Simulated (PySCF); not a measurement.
# B₂GaH₆N: NMR shifts at several levels of theory, part 2 of 2

PySCF 2.14.0. Atoms count from 0.

### Step 10. Nuclear shieldings: LC-wPBE/pcSseg-2

What the job is given:

```
{"job": {"kind": "nmr", "xc": "LC-wPBE", "basis": "pcSseg-2", "pop": false}, "charge": 0, "multiplicity": 1}
B      0.056164    -1.292076     0.796299
N      0.142193    -0.066737     0.064995
B      1.392791     0.602637    -0.111811
Ga    -1.422680     0.677867    -0.685557
H     -1.016769    -1.844826     0.917348
H      1.050503    -1.770253     1.292687
H      1.434346     1.646276    -0.728680
H      2.403998     0.125321     0.351040
H     -2.725193    -0.173698    -0.551932
H     -1.263840     2.075821    -1.362612
```

With the program's defaults for keys left out, this is: GIAO LC-wPBE/pcSseg-2 NMR shielding, non-relativistic, gas phase.

Standard output:

```text
coarse grid: 37728 points
cycle   1  E = -2032.5996107592  dE = -4.411e-01  |g| = 1.203e+00  |ddm| = 2.015e+00
cycle   2  E = -2032.5715803425  dE =  2.803e-02  |g| = 1.432e+00  |ddm| = 6.999e-01
cycle   3  E = -2032.7045640454  dE = -1.330e-01  |g| = 9.251e-02  |ddm| = 3.613e-01
cycle   4  E = -2032.7054978424  dE = -9.338e-04  |g| = 2.641e-02  |ddm| = 7.005e-02
cycle   5  E = -2032.7056421409  dE = -1.443e-04  |g| = 1.261e-02  |ddm| = 2.118e-02
cycle   6  E = -2032.7056813625  dE = -3.922e-05  |g| = 1.329e-03  |ddm| = 1.157e-02
cycle   7  E = -2032.7056818070  dE = -4.446e-07  |g| = 2.511e-04  |ddm| = 1.776e-03
final grid: 78936 points
cycle   8  E = -2032.7056325118  dE = -7.651e-08  |g| = 3.104e-04  |ddm| = 8.420e-04
cycle   9  E = -2032.7056325170  dE = -5.240e-09  |g| = 3.428e-04  |ddm| = 3.274e-04
cycle  10  E = -2032.7056325380  dE = -2.093e-08  |g| = 2.238e-05  |ddm| = 1.328e-04
cycle  11  E = -2032.7056325384  dE = -3.861e-10  |g| = 1.644e-05  |ddm| = 5.001e-05
converged SCF energy = -2032.7056325384

GIAO shielding tensors (ppm)
atom      isotropic    diamagn.    paramagn.     s11        s22        s33       span
  0 B       35.416     191.661    -156.245    -13.446     16.350    103.345    116.791
  1 N       40.677     318.429    -277.751   -102.468    -81.126    305.626    408.094
  2 B       35.427     191.652    -156.225    -13.435     16.361    103.355    116.790
  3 Ga    1235.170    2639.488   -1404.318   1046.832   1245.599   1413.078    366.247
  4 H       25.149      29.799      -4.651     22.279     24.793     28.373      6.094
  5 H       25.175      29.271      -4.095     23.515     25.558     26.453      2.938
  6 H       25.147      29.791      -4.644     22.278     24.796     28.367      6.089
  7 H       25.173      29.264      -4.090     23.517     25.553     26.450      2.932
  8 H       25.493      28.292      -2.799     20.478     20.580     35.420     14.942
  9 H       25.498      28.300      -2.802     20.479     20.581     35.435     14.956
```

Wall time 46 s (1 thread of Arm Neoverse V1, shared host); peak memory 1.1 GiB.

This run: δ B0 63.5, N1 223.4, Ga3 476, H4 6.16, H8 5.82 ppm (means over like atoms).

### Step 11. Nuclear shieldings: PBE0/6-31G

Settings changed since step 10:

```diff
@@ -1,2 +1,2 @@
-{"job": {"kind": "nmr", "xc": "LC-wPBE", "basis": "pcSseg-2", "pop": false}, "charge": 0, "multiplicity": 1}
+{"job": {"kind": "nmr", "xc": "PBE0", "basis": "6-31G", "pop": true}, "charge": 0, "multiplicity": 1}
 B      0.056164    -1.292076     0.796299
```

Level: GIAO PBE0/6-31G NMR shielding, non-relativistic, gas phase.

Standard output:

```text
coarse grid: 37728 points
cycle   1  E = -2032.1449489492  dE = -4.628e-01  |g| = 3.516e-01  |ddm| = 2.821e+00
cycle   2  E = -2032.1012945866  dE =  4.365e-02  |g| = 5.659e-01  |ddm| = 7.872e-01
cycle   3  E = -2032.1768967253  dE = -7.560e-02  |g| = 4.138e-02  |ddm| = 5.058e-01
cycle   4  E = -2032.1773533172  dE = -4.566e-04  |g| = 1.760e-02  |ddm| = 7.451e-02
cycle   5  E = -2032.1774069683  dE = -5.365e-05  |g| = 3.672e-03  |ddm| = 1.683e-02
cycle   6  E = -2032.1774089139  dE = -1.946e-06  |g| = 4.650e-04  |ddm| = 3.951e-03
final grid: 78936 points
cycle   7  E = -2032.1774267575  dE = -3.629e-08  |g| = 4.220e-04  |ddm| = 1.232e-03
cycle   8  E = -2032.1774267454  dE =  1.211e-08  |g| = 5.031e-04  |ddm| = 9.864e-04
cycle   9  E = -2032.1774268019  dE = -5.655e-08  |g| = 1.216e-04  |ddm| = 5.243e-04
cycle  10  E = -2032.1774268053  dE = -3.331e-09  |g| = 9.742e-06  |ddm| = 8.669e-05
cycle  11  E = -2032.1774268053  dE = -1.410e-11  |g| = 1.011e-06  |ddm| = 8.600e-06
converged SCF energy = -2032.1774268053

GIAO shielding tensors (ppm)
atom      isotropic    diamagn.    paramagn.     s11        s22        s33       span
  0 B       59.551     194.506    -134.955     14.571     48.059    116.024    101.453
  1 N       46.973     322.295    -275.322    -78.725    -76.250    295.892    374.617
  2 B       59.560     194.499    -134.939     14.578     48.067    116.035    101.457
  3 Ga    1632.223    2633.498   -1001.276   1507.151   1584.524   1804.992    297.841
  4 H       25.519      30.256      -4.737     23.013     25.618     27.927      4.914
  5 H       25.779      29.938      -4.160     24.236     26.487     26.614      2.378
  6 H       25.518      30.251      -4.733     23.012     25.621     27.921      4.910
  7 H       25.776      29.931      -4.155     24.238     26.481     26.609      2.372
  8 H       25.627      29.014      -3.387     20.130     21.246     35.506     15.376
  9 H       25.633      29.023      -3.391     20.131     21.246     35.521     15.389
```

Wall time 5.4 s (1 thread of Arm Neoverse V1, shared host); peak memory 0.41 GiB.

In short: δ B0 53.6, N1 213.7, Ga3 410, H8 6.98, H4 6.96 ppm (means over like atoms).

### Step 12. Comparing the runs: NMR shifts

Shifts (ppm), means over like atoms, with basis size and wall time:

```tsv
run	H4	H8	B0	N1	Ga3	functions	time
PBE0/pcSseg-2	6.12	6.01	60.9	243.6	466	255	28 s
mPW1PW91/pcSseg-2	6.07	5.99	60.4	241.5	461	255	28 s
WP04/pcSseg-2	5.28	5.23	57.3	218.7	376	255	28 s
B97-2/pcSseg-2	5.96	5.92	57.8	233.6	449	255	27 s
BHandHLYP/pcSseg-2	5.81	5.69	60.0	233.6	428	255	28 s
CAM-B3LYP/pcSseg-2	6.04	6.00	62.6	245.8	491	255	39 s
wB97X-D/pcSseg-2	5.98	5.98	58.6	233.1	482	255	38 s
LC-wPBE/pcSseg-2	6.16	5.82	63.5	223.4	476	255	46 s
PBE0/6-31G	6.96	6.98	53.6	213.7	410	66	5.4 s
```

### Step 13. What came out

This closing draws on all 2 parts.

| quantity | value |
| --- | --- |
| point group | C2 |
| rotational constants (main isotopes) | 9.75, 3.23, 2.43 GHz |
| 1H shifts against TMS (PBE0/pcSseg-2, means over atoms taken as alike) | 6.12, 6.01 ppm |
| 11B shifts against BF3·OEt2 (PBE0/pcSseg-2, means over atoms taken as alike) | 60.9 ppm |
| 15N shifts against NH3 (PBE0/pcSseg-2) | 243.6 ppm |
| 71Ga shifts against GaH4- (PBE0/pcSseg-2) | 466 ppm |
| range of the shift of Ga3 | 376 to 491 ppm |

In words: Single values in the summary come from the first sound run of each kind (PBE0/pcSseg-2), which need not be the best level. The start of the PBE0/def2-SVP relaxation was shaken at random by about 0.01 Å, so part of the energy gained, and of the first lengths quoted, undoes that. Over 6 steps the energy fell by 0.156 eV; of the close pairs, B0–H5 changed most, 1.135 to 1.210 Å. At PBE0/pcSseg-2: Shielding is most anisotropic at N1 (span 414 ppm, paramagnetic term -303 ppm). Across the 9 runs the shift of Ga3 moves most, between 376 (WP04/pcSseg-2) and 491 ppm (CAM-B3LYP/pcSseg-2). Part of that comes from the computed reference. Spin-orbit coupling is left out, which matters for shieldings and couplings at and beside the heavy atoms.
